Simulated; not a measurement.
# ReTe3: a trial structure relaxed

Where does ReTe3 go from the start given, ReO3 type (Pm-3m, No. 221)?

Computed with an electronic-structure code (DFT PBE, scalar-relativistic, plane waves, PAW, unless a step's input says otherwise).

## (1) Starting point

Symmetry: Pm-3m, No. 221, cubic system. Conventional cell: a = 5.227 Å, b = 5.227 Å, c = 5.227 Å, α = 90.00°, β = 90.00°, γ = 90.00°. Re (site symmetry m-3m) is surrounded by 6 Te at 2.61 Å. Around Te (site symmetry 4/mmm) lie 2 Re at 2.61 Å.

As a file:

```cif
data_structure
_symmetry_space_group_name_H-M 'Pm-3m'
_symmetry_Int_Tables_number 221
_cell_length_a 5.2269
_cell_length_b 5.2269
_cell_length_c 5.2269
_cell_angle_alpha 90.000
_cell_angle_beta 90.000
_cell_angle_gamma 90.000
_cell_volume 142.80
loop_
_atom_site_label
_atom_site_type_symbol
_atom_site_symmetry_multiplicity
_atom_site_Wyckoff_symbol
_atom_site_fract_x
_atom_site_fract_y
_atom_site_fract_z
_atom_site_occupancy
Re1 Re 1 a 0.00000 0.00000 0.00000 1
Te1 Te 3 d 0.50000 0.00000 0.00000 1
```

## (2) Probe: one point at the start

Contents of input.yaml:

```yaml
crystal:
  lattice:
    - [5.2268502773, 0.0, 0.0]
    - [0.0, 5.2268502773, 0.0]
    - [0.0, 0.0, 5.2268502773]
  atoms:
    - { symbol: Re, position: [0.0, 0.0, 0.0] }
    - { symbol: Te, position: [0.5, 0.0, 0.0] }
    - { symbol: Te, position: [0.0, 0.5, 0.0] }
    - { symbol: Te, position: [0.0, 0.0, 0.5] }
basis:
  ecutwfc: 420
kpoints:
  mp_grid: { grid: [4, 4, 4] }
hamiltonian:
  xc: pbe
scf:
  occupations: { method: gaussian, width: 0.1 }
  lower_state_search: "off"
output:
  forces: true
  stress: true
  eigenvalues: true
```

Command:

```console
$ dft run input.yaml --threads 1 --pin off --max-ram 2560MiB --backend cpu --events-out ev --progress --plain --runs-dir out
```

Output, cut to the lines that bear on the results:

```text
Warning: RAYON_NUM_THREADS=1 ignored (pool sized by the plan → 1); use --threads N
[...]
Pseudopotentials: kind: paw
Pseudopotential: Re, paw, valence charge 15, recommended cutoff 420 eV (normal), Re.paw
Pseudopotential: Te, paw, valence charge 16, recommended cutoff 420 eV (normal), Te.paw
Functional definition: PBE
[...]
Crystal: 4 atoms, lattice volume = 142.797 Å³
Basis set: ecut = 420 eV, 2801 PW (Γ), exchange–correlation on 72×72×72 points (8 copies of the dense FFT grid, shifted against one another)
Bands: 38, of which v1, the nominal top of the filled ones, is band 32 counted from 1 (31 counted from 0)
Symmetry: 48 space group operations
Space group: Pm-3m (ITA 221), of the structure as read, at distance tolerance 5.2e-5 Å
k-points: 10 of 64
[...]
SCF iter   1: F=—  HF=-31804.523989 eV  |F-HF|=—  |Δ(HF+E_count)|=         —  Δρ=1.86e-2  dr2=1.32e0  ethr=1.77e-3  ⟨swp⟩=7.3  Hψ=1577  notcnv=0
[...]
SCF iter   8: F=-31804.404390 eV  HF=-31804.404390 eV  |F-HF|=1.82e-9  |Δ(HF+E_count)|=   2.69e-8  Δρ=1.89e-6  dr2=6.30e-9  ethr=1.59e-10  ⟨swp⟩=9.7  Hψ=1611  notcnv=0
[...]
SCF converged after 8 iterations
Free energy (F): -31804.404390 eV
[...]
E sigma→0 (E₀):  -31804.383894 eV
Entropy (-TS):   -0.040991 eV (-10.248 meV/atom)
Fermi energy:    7.679328 eV
[...]
--- Forces (eV/Å), atoms counted from 1 ---
  atom   1  Re     0.00000000     0.00000000     0.00000000
  atom   2  Te     0.00000000     0.00000000    -0.00000000
  atom   3  Te     0.00000000     0.00000000     0.00000000
  atom   4  Te     0.00000000    -0.00000000     0.00000000
[...]
--- Stress (GPa, compression-positive) ---
        3.598676       0.000000       0.000000
        0.000000       3.598676       0.000000
        0.000000       0.000000       3.598676
  P = ⅓ Tr σ = 3.5987 GPa (35.987 kbar)
--- Band table (eV; the first three rows and the last of 10) ---
[...]
```

Wall time 4.2 s (1 thread of Intel Xeon Platinum 8488C (Sapphire Rapids), shared host); peak memory 0.42 GiB.

The probe gives pressure 3.6 GPa, largest force 0.00 eV/Å, gap on this mesh none (metal). The gap decides the next run's mesh: 10×10×10 points.

## (3) Full relaxation

input.yaml: that of step 2 with these lines changed.

```diff
@@ -13,3 +13,3 @@
 kpoints:
-  mp_grid: { grid: [4, 4, 4] }
+  mp_grid: { grid: [10, 10, 10] }
 hamiltonian:
@@ -18,3 +18,2 @@
   occupations: { method: gaussian, width: 0.1 }
-  lower_state_search: "off"
 output:
@@ -23 +22,6 @@
   eigenvalues: true
+relax:
+  adjacent_minimum: "off"
+  f_tol: 0.01
+  max_steps: 80
+  cell: { stress_tol: 0.05 }
```

Command:

```console
$ dft run input.yaml --threads 1 --pin off --max-ram 2560MiB --backend cpu --events-out ev --progress --plain --runs-dir out
```

Output:

```text
Warning: RAYON_NUM_THREADS=1 ignored (pool sized by the plan → 1); use --threads N
Engine: dft, x86_64-unknown-linux-gnu
[... 4 set-up lines as earlier in the session ...]
  parameter kappa = 0.804
  parameter beta = 0.06672455060314922
  exchange = pbe_x(kappa = kappa, mu = beta*pi^2/3)
  correlation = pbe_c(beta = beta)
Crystal: 4 atoms, lattice volume = 142.797 Å³
Basis set: ecut = 420 eV, 2801 PW (Γ), exchange–correlation on 72×72×72 points (8 copies of the dense FFT grid, shifted against one another)
Bands: 38, of which v1, the nominal top of the filled ones, is band 32 counted from 1 (31 counted from 0)
[... 2 set-up lines as earlier in the session ...]
k-points: 56 of 1000
Non-local potential: Re, projectors of the file, l = 0: 3, l = 1: 2, l = 2: 2, l = 3: 1
Non-local potential: Te, projectors of the file, l = 0: 2, l = 1: 2, l = 2: 2, l = 3: 2
PAW form: soft (Blöchl's): semilocal exchange-correlation on the pseudo side does not see the compensation charge
PAW one-centre angular grid: Re, 590 points (default); XC on 64 Gauss nodes
PAW one-centre angular grid: Te, 590 points (default); XC on 64 Gauss nodes
Initial density: superposition of atomic densities (neutral atoms: chi_scale 0, normalization atom), corrected by the library's trained network
Initial wavefunctions: pseudopotential atomic-orbital guess
Functional: x = pbe(κ = 0.804, μ = 0.2195149727645171), c = pbe(β = 0.06672455060314922)
SCF iter   1: F=—  HF=-31804.686168 eV  |F-HF|=—  |Δ(HF+E_count)|=         —  Δρ=1.68e-2  dr2=1.00e0  ethr=1.77e-3  ⟨swp⟩=7.1  Hψ=8907  notcnv=0
preconditioner: auto → LDOS  [metal: Δε(μ)=0.039 eV  Ē_g=7.410 eV  σ=0.100 eV  W_gap=0.21  n_scr=26 (ndim 8)  ℏωp=15.5 eV  f_vac=0.197  D(μ)=4.22/eV (n_scr^D=26)  β→1.0]
SCF iter   2: F=—  HF=-31804.591686 eV  |F-HF|=—  |Δ(HF+E_count)|=   9.45e-2  Δρ=2.96e-3  dr2=8.08e-3  ethr=1.59e-3  ⟨swp⟩=2.0  Hψ=2845  notcnv=0  defer=46
SCF iter   3: F=—  HF=-31804.593774 eV  |F-HF|=—  |Δ(HF+E_count)|=   2.09e-3  Δρ=1.24e-3  dr2=4.38e-3  ethr=1.28e-5  ⟨swp⟩=2.0  Hψ=4123  notcnv=0  defer=46
SCF iter   4: F=—  HF=-31804.593365 eV  |F-HF|=—  |Δ(HF+E_count)|=   4.09e-4  Δρ=1.67e-4  dr2=8.06e-5  ethr=6.95e-6  ⟨swp⟩=2.3  Hψ=2877  notcnv=0  defer=46
SCF iter   5: F=—  HF=-31804.593340 eV  |F-HF|=—  |Δ(HF+E_count)|=   2.57e-5  Δρ=5.59e-5  dr2=6.10e-6  ethr=1.28e-7  ⟨swp⟩=3.0  Hψ=4231  notcnv=0  defer=46
SCF iter   6: F=—  HF=-31804.593340 eV  |F-HF|=—  |Δ(HF+E_count)|=   7.91e-7  Δρ=1.48e-5  dr2=3.35e-7  ethr=9.68e-9  ⟨swp⟩=2.1  Hψ=3599  notcnv=0  defer=46
SCF iter   7: F=-31804.593340 eV  HF=-31804.593340 eV  |F-HF|=5.26e-9  |Δ(HF+E_count)|=   1.01e-7  Δρ=2.65e-6  dr2=8.78e-9  ethr=1.59e-10  ⟨swp⟩=9.6  Hψ=9963  notcnv=0
SCF 1 converged in 7 iterations: F = -31804.593340 eV  dr2 = 8.78e-9
relax step   1: F+E_penalty+E_count = -31804.59334032 eV  Δ(F+E_penalty+E_count) = +0.000e0 eV  max|allowed force component| = 1.525e-29 eV/Å  Δτ_max = 0.0000 Å  P = +3.425 GPa  Ω = 142.797 Å³  (7 SCF iters, dr2 threshold 1.00e-7 eV, accepted)
Crystal: 4 atoms, lattice volume = 160.677 Å³
Basis set: ecut = 420 eV, 3119 PW (Γ), exchange–correlation on 72×72×72 points (8 copies of the dense FFT grid, shifted against one another)
Initial density: handed on by an earlier stage of this run
Initial wavefunctions: those handed on with the density
iter 1 solved again at ethr=2.09e-3 eV; its pass at ethr=3.10e-3 eV (dr2=1.32e0 eV) is discarded
SCF iter   1: F=—  HF=-31804.704431 eV  |F-HF|=—  |Δ(HF+E_count)|=         —  Δρ=1.61e-2  dr2=1.32e0  ethr=2.09e-3  ⟨swp⟩=1.0  Hψ=10619  notcnv=0
preconditioner: auto → LDOS  [metal: Δε(μ)=0.013 eV  Ē_g=6.877 eV  σ=0.100 eV  W_gap=0.07  n_scr=32 (ndim 8)  ℏωp=14.6 eV  f_vac=0.223  D(μ)=4.82/eV (n_scr^D=32)  β→1.0]
SCF iter   2: F=—  HF=-31804.592957 eV  |F-HF|=—  |Δ(HF+E_count)|=   1.11e-1  Δρ=2.05e-3  dr2=9.44e-3  ethr=2.09e-3  ⟨swp⟩=2.0  Hψ=2343  notcnv=0
SCF iter   3: F=—  HF=-31804.594974 eV  |F-HF|=—  |Δ(HF+E_count)|=   2.02e-3  Δρ=4.60e-4  dr2=5.54e-4  ethr=1.50e-5  ⟨swp⟩=2.0  Hψ=3327  notcnv=0  defer=6
SCF iter   4: F=—  HF=-31804.594975 eV  |F-HF|=—  |Δ(HF+E_count)|=   1.46e-6  Δρ=2.10e-4  dr2=1.24e-4  ethr=8.80e-7  ⟨swp⟩=2.1  Hψ=2978  notcnv=0  defer=6
SCF iter   5: F=—  HF=-31804.594893 eV  |F-HF|=—  |Δ(HF+E_count)|=   8.24e-5  Δρ=5.68e-5  dr2=5.77e-6  ethr=1.97e-7  ⟨swp⟩=2.0  Hψ=2698  notcnv=0  defer=6
SCF iter   6: F=—  HF=-31804.594893 eV  |F-HF|=—  |Δ(HF+E_count)|=   3.13e-8  Δρ=1.70e-5  dr2=6.68e-7  ethr=6.35e-10  ⟨swp⟩=8.7  Hψ=10233  notcnv=0
SCF iter   7: F=-31804.594893 eV  HF=-31804.594893 eV  |F-HF|=2.76e-8  |Δ(HF+E_count)|=  1.64e-10  Δρ=3.42e-6  dr2=3.41e-8  ethr=6.35e-10  ⟨swp⟩=5.0  Hψ=7427  notcnv=0
SCF 2 converged in 7 iterations: F = -31804.594893 eV  dr2 = 3.41e-8
relax step   2: F+E_penalty+E_count = -31804.59489274 eV  Δ(F+E_penalty+E_count) = -1.552e-3 eV  max|allowed force component| = 1.926e-29 eV/Å  Δτ_max = 0.0000 Å  P = -2.593 GPa  Ω = 160.677 Å³  energy of the carried Pulay correction = -3.357e-3 eV  (7 SCF iters, dr2 threshold 4.00e-7 eV, accepted)
Crystal: 4 atoms, lattice volume = 152.452 Å³
Basis set: ecut = 420 eV, 2945 PW (Γ), exchange–correlation on 72×72×72 points (8 copies of the dense FFT grid, shifted against one another)
iter 1 solved again at ethr=2.66e-4 eV; its pass at ethr=3.10e-3 eV (dr2=1.68e-1 eV) is discarded
SCF iter   1: F=—  HF=-31804.689065 eV  |F-HF|=—  |Δ(HF+E_count)|=         —  Δρ=6.11e-3  dr2=1.67e-1  ethr=2.66e-4  ⟨swp⟩=1.0  Hψ=10134  notcnv=0
preconditioner: auto → LDOS  [metal: Δε(μ)=0.003 eV  Ē_g=7.072 eV  σ=0.100 eV  W_gap=0.02  n_scr=32 (ndim 8)  ℏωp=15.0 eV  f_vac=0.209  D(μ)=7.91/eV (n_scr^D=80)  β→1.0]
SCF iter   2: F=—  HF=-31804.676605 eV  |F-HF|=—  |Δ(HF+E_count)|=   1.25e-2  Δρ=2.06e-3  dr2=1.88e-2  ethr=2.66e-4  ⟨swp⟩=1.0  Hψ=2128  notcnv=0
SCF iter   3: F=—  HF=-31804.675372 eV  |F-HF|=—  |Δ(HF+E_count)|=   1.23e-3  Δρ=2.72e-4  dr2=1.39e-4  ethr=2.99e-5  ⟨swp⟩=1.3  Hψ=2147  notcnv=0
SCF iter   4: F=—  HF=-31804.675328 eV  |F-HF|=—  |Δ(HF+E_count)|=   4.40e-5  Δρ=1.10e-4  dr2=2.75e-5  ethr=2.20e-7  ⟨swp⟩=2.0  Hψ=3915  notcnv=0
SCF iter   5: F=—  HF=-31804.675328 eV  |F-HF|=—  |Δ(HF+E_count)|=   6.35e-7  Δρ=2.79e-5  dr2=1.79e-6  ethr=4.36e-8  ⟨swp⟩=2.1  Hψ=2738  notcnv=0
SCF iter   6: F=-31804.675329 eV  HF=-31804.675329 eV  |F-HF|=2.59e-8  |Δ(HF+E_count)|=   2.23e-7  Δρ=9.32e-6  dr2=1.31e-7  ethr=6.35e-10  ⟨swp⟩=7.4  Hψ=8838  notcnv=0
SCF 3 converged in 6 iterations: F = -31804.675329 eV  dr2 = 1.31e-7
relax step   3: F+E_penalty+E_count = -31804.67532867 eV  Δ(F+E_penalty+E_count) = -8.044e-2 eV  max|allowed force component| = 3.813e-30 eV/Å  Δτ_max = 0.0000 Å  P = -0.370 GPa  Ω = 152.452 Å³  energy of the carried Pulay correction = -1.863e-3 eV  (6 SCF iters, dr2 threshold 4.00e-7 eV, accepted)
Crystal: 4 atoms, lattice volume = 151.165 Å³
iter 1 solved again at ethr=8.50e-6 eV; its pass at ethr=3.10e-3 eV (dr2=5.35e-3 eV) is discarded
SCF iter   1: F=—  HF=-31804.677366 eV  |F-HF|=—  |Δ(HF+E_count)|=         —  Δρ=1.07e-3  dr2=5.19e-3  ethr=8.50e-6  ⟨swp⟩=2.9  Hψ=9897  notcnv=0
preconditioner: auto → LDOS  [metal: Δε(μ)=0.008 eV  Ē_g=7.113 eV  σ=0.100 eV  W_gap=0.04  n_scr=26 (ndim 8)  ℏωp=15.1 eV  f_vac=0.209  D(μ)=6.82/eV (n_scr^D=56)  β→1.0]
SCF iter   2: F=—  HF=-31804.676950 eV  |F-HF|=—  |Δ(HF+E_count)|=   4.16e-4  Δρ=3.10e-4  dr2=4.11e-4  ethr=8.24e-6  ⟨swp⟩=1.0  Hψ=2128  notcnv=0
SCF iter   3: F=—  HF=-31804.676925 eV  |F-HF|=—  |Δ(HF+E_count)|=   2.57e-5  Δρ=4.16e-5  dr2=3.31e-6  ethr=6.52e-7  ⟨swp⟩=1.5  Hψ=2165  notcnv=0
SCF iter   4: F=—  HF=-31804.676880 eV  |F-HF|=—  |Δ(HF+E_count)|=   4.47e-5  Δρ=1.77e-5  dr2=5.65e-7  ethr=5.43e-10  ⟨swp⟩=8.3  Hψ=10428  notcnv=0
SCF iter   5: F=-31804.676880 eV  HF=-31804.676880 eV  |F-HF|=2.00e-9  |Δ(HF+E_count)|=   1.24e-9  Δρ=6.23e-6  dr2=6.57e-8  ethr=5.43e-10  ⟨swp⟩=4.7  Hψ=7172  notcnv=0
SCF 4 converged in 5 iterations: F = -31804.676880 eV  dr2 = 6.57e-8
relax step   4: F+E_penalty+E_count = -31804.67688000 eV  Δ(F+E_penalty+E_count) = -1.551e-3 eV  max|allowed force component| = 1.602e-29 eV/Å  Δτ_max = 0.0000 Å  P = +0.047 GPa  Ω = 151.165 Å³  energy of the carried Pulay correction = -1.622e-3 eV  (5 SCF iters, dr2 threshold 3.42e-7 eV, accepted)
Initial wavefunctions: pseudopotential atomic-orbital guess (no wavefunctions were taken with the density)
iter 1 solved again at ethr=5.31e-7 eV; its pass at ethr=3.10e-3 eV (dr2=3.34e-4 eV) is discarded
SCF iter   1: F=—  HF=-31804.673215 eV  |F-HF|=—  |Δ(HF+E_count)|=         —  Δρ=3.01e-4  dr2=6.79e-6  ethr=5.31e-7  ⟨swp⟩=3.4  Hψ=13945  notcnv=0
preconditioner: auto → LDOS  [metal: Δε(μ)=0.008 eV  Ē_g=7.110 eV  σ=0.100 eV  W_gap=0.04  n_scr=26 (ndim 8)  ℏωp=15.1 eV  f_vac=0.209  D(μ)=6.62/eV (n_scr^D=56)  β→1.0]
SCF iter   2: F=—  HF=-31804.678423 eV  |F-HF|=—  |Δ(HF+E_count)|=   5.21e-3  Δρ=2.95e-5  dr2=2.81e-6  ethr=1.08e-8  ⟨swp⟩=3.4  Hψ=4730  notcnv=0
SCF iter   3: F=—  HF=-31804.678417 eV  |F-HF|=—  |Δ(HF+E_count)|=   6.01e-6  Δρ=1.37e-5  dr2=4.24e-7  ethr=4.46e-9  ⟨swp⟩=2.7  Hψ=3465  notcnv=0
SCF iter   4: F=—  HF=-31804.678425 eV  |F-HF|=—  |Δ(HF+E_count)|=   8.53e-6  Δρ=4.61e-6  dr2=5.24e-8  ethr=6.72e-10  ⟨swp⟩=2.5  Hψ=3311  notcnv=0
SCF iter   5: F=—  HF=-31804.678425 eV  |F-HF|=—  |Δ(HF+E_count)|=   2.35e-8  Δρ=7.21e-7  dr2=1.01e-9  ethr=8.31e-11  ⟨swp⟩=2.0  Hψ=3673  notcnv=0
SCF iter   6: F=—  HF=-31804.678425 eV  |F-HF|=—  |Δ(HF+E_count)|=   9.77e-9  Δρ=2.36e-7  dr2=1.75e-10  ethr=1.61e-12  ⟨swp⟩=2.2  Hψ=2897  notcnv=0
SCF iter   7: F=-31804.678425 eV  HF=-31804.678425 eV  |F-HF|=7.28e-12  |Δ(HF+E_count)|=  7.28e-12  Δρ=3.52e-8  dr2=2.11e-12  ethr=1.00e-12  ⟨swp⟩=6.8  Hψ=8137  notcnv=0
SCF 5 converged in 7 iterations: F = -31804.678425 eV  dr2 = 2.11e-12
relax step   5: F+E_penalty+E_count = -31804.67842548 eV  Δ(F+E_penalty+E_count) = -1.545e-3 eV  max|allowed force component| = 9.795e-30 eV/Å  Δτ_max = 0.0000 Å  P = +0.045 GPa  Ω = 151.165 Å³  stress off target by 4.45e-2 GPa  SCF on the basis re-selected at this cell (its energy is not comparable with the rows above)  (7 SCF iters)
basis re-selected at this cell: Δ(F+E_penalty+E_count) = -1.545e-3 eV, ΔP = -0.003 GPa vs the last step (what re-selecting the basis moved, of the pressure what is left beyond the Pulay correction that the steps carried, after the strain that the cell walked since its last selection, with what the two solves' SCF thresholds leave and, on support functions, any second-order correction that the steps lacked; it is no measure of the basis error at this ecutwfc). This SCF's stress stands 4.45e-2 GPa from its target on what of the cell is left free (relax.cell.stress_tol is 5.00e-2 GPa) and its largest allowed force component is 9.80e-30 eV/Å (relax.f_tol is 1.00e-2 eV/Å): within both
SCF converged after 7 iterations
Free energy (F): -31804.678425 eV
Harris-Foulkes:  -31804.678425 eV  (|F-HF|=7.28e-12)
Internal energy: -31804.645296 eV  (E = F + TS)
E sigma→0 (E₀):  -31804.661861 eV
Entropy (-TS):   -0.033130 eV (-8.282 meV/atom)
Fermi energy:    7.057872 eV
--- Per-component energies (eV) ---
  E_band       = -1199.729617
  E_kinetic    = 1078.571908
  E_local      = -7257.797207  (includes V_loc(G=0)·N_el)
  E_nonlocal   = -878.311258
  E_hartree    = 3876.508591
  E_xc         = -772.050524
  E_vxc        = -610.257392  (∫ρ·V_xc dr)
  E_paw        = -22647.577004  (= ΣΔE_a)
  E_vpaw       = -1284.952239  (= ΣTr[D̂ρ^β])
  E_aug_tail   = -0.000523  (compensation charges beyond the density's cutoff)
  E_ewald      = -5203.989279
  E_smearing   = -0.033130  (= −TS)
  E_closure    = -0.000000  (closes the sum)
  Σ components = -31804.678425   (vs F -31804.678425, Δ=0.00e0)
--- Forces (eV/Å), atoms counted from 1 ---
  atom   1  Re    -0.00000000    -0.00000000     0.00000000
  atom   2  Te    -0.00000000     0.00000000     0.00000000
  atom   3  Te     0.00000000    -0.00000000     0.00000000
  atom   4  Te    -0.00000000     0.00000000     0.00000000
  max |Σ_I F_I| component: 1.97e-29 eV/Å
--- Stress (GPa, compression-positive) ---
        0.044537       0.000000      -0.000000
        0.000000       0.044537       0.000000
       -0.000000       0.000000       0.044537
  P = ⅓ Tr σ = 0.0445 GPa (0.445 kbar)
--- Band table (eV; the first three rows and the last of 56) ---
  k-point 0: bands = ["-73.4385", "-35.3695", "-35.3695", "-35.3695", "-29.9453", "-29.9414", "-29.9414", "-29.9002", "-29.9002", "-29.9002", "-29.8859", "-29.8859", "-29.8859", "-29.8699", "-29.8699", "-29.8689", "-29.8689", "-29.8689", "-29.8636", "-5.4931", "-3.7463", "-3.7463", "3.0285", "3.0285", "3.0285", "5.1049", "5.1049", "5.1049", "6.1879", "6.1879", "6.1879", "6.7731", "6.7731", "7.0230", "7.0230", "7.0230", "8.1635", "11.5204"]
  k-point 1: bands = ["-73.4385", "-35.3707", "-35.3695", "-35.3695", "-29.9448", "-29.9414", "-29.9400", "-29.9002", "-29.8998", "-29.8998", "-29.8862", "-29.8862", "-29.8859", "-29.8699", "-29.8698", "-29.8689", "-29.8689", "-29.8689", "-29.8638", "-5.4572", "-3.7593", "-3.7441", "2.8805", "3.0508", "3.0508", "4.9340", "4.9340", "5.1062", "6.1339", "6.2235", "6.3291", "6.3291", "6.7776", "7.0694", "7.0694", "7.3966", "8.5104", "11.7292"]
  k-point 2: bands = ["-73.4385", "-35.3737", "-35.3696", "-35.3696", "-29.9443", "-29.9414", "-29.9352", "-29.9002", "-29.8987", "-29.8987", "-29.8871", "-29.8871", "-29.8859", "-29.8699", "-29.8694", "-29.8689", "-29.8689", "-29.8689", "-29.8642", "-5.3572", "-3.7988", "-3.7386", "2.5172", "3.1178", "3.1178", "4.5957", "4.5957", "5.1095", "5.6679", "6.0022", "6.5441", "6.5441", "6.7860", "7.2292", "7.2292", "7.5419", "9.3997", "12.1557"]
  k-point 55: bands = ["-73.4384", "-35.3824", "-35.3824", "-35.3824", "-29.9218", "-29.9218", "-29.9218", "-29.8925", "-29.8925", "-29.8925", "-29.8924", "-29.8924", "-29.8924", "-29.8710", "-29.8679", "-29.8679", "-29.8670", "-29.8670", "-29.8670", "-3.8542", "-3.8542", "-3.8542", "-0.0462", "2.3257", "2.3257", "2.5999", "2.5999", "2.5999", "7.3738", "7.3738", "7.3738", "7.8516", "7.8516", "7.8516", "10.3119", "12.4007", "12.4007", "12.4007"]
--- Relaxed structure (4 steps of the walk, 4 accepted, 1 SCFs on fresh bases) ---
  F+E_penalty+E_count = -31804.67842548 eV   max|allowed force component| = 9.795e-30 eV/Å   (the final SCF, on the basis selected at the relaxed cell)
  cell:  # Å, volume = 151.1648 Å³
    - [5.327010936731582, 2.5037089277034066e-33, 0.0]
    - [1.9901276092001438e-33, 5.327010936731582, -2.5679065925163143e-34]
    - [0.0, -2.5679065925163143e-34, 5.327010936731582]
  atoms:
    - { symbol: Re, position: [1.658146794619102e-47, -8.203463089168188e-48, -2.5832181642487066e-47] }
    - { symbol: Te, position: [0.49999999999999994, 4.485968289418741e-47, 7.679837785604262e-48] }
    - { symbol: Te, position: [-1.6934637203144152e-47, 0.49999999999999994, 3.560657146784823e-47] }
    - { symbol: Te, position: [1.0664502015918648e-46, -2.286282933012864e-47, 0.49999999999999994] }
```

Run time: 78 s. Hardware: 1 thread of Intel Xeon Platinum 8488C (Sapphire Rapids), shared host; peak memory 0.58 GiB.

Step by step:

```csv
step,energy from step 1 (eV/cell),largest force component (eV/Å),pressure (GPa),volume (Å³)
1,0.0000,0.0000,3.42,142.80
2,-0.0016,0.0000,-2.59,160.68
3,-0.0820,0.0000,-0.37,152.45
4,-0.0835,0.0000,0.05,151.16
5,-0.0851,0.0000,0.04,151.16
```

Step 1 is the start. Step 5 repeats the geometry before it on a plane-wave basis chosen anew for that cell, so its energy need not be comparable with the rows above.

|  | before | after | change |
| --- | --- | --- | --- |
| a (Å) | 5.227 | 5.327 | +1.9 % |
| b (Å) | 5.227 | 5.327 | +1.9 % |
| c (Å) | 5.227 | 5.327 | +1.9 % |
| volume (Å³/atom) | 35.70 | 37.79 | +5.9 % |
| shortest distance (Å) | 2.613 | 2.664 | +1.9 % |
| space group (0.01 Å) | Pm-3m | Pm-3m | same |

The run keeps the 48 symmetry operations of the start, so it could not have lowered the symmetry.

(Continued in part 2 of 2.)
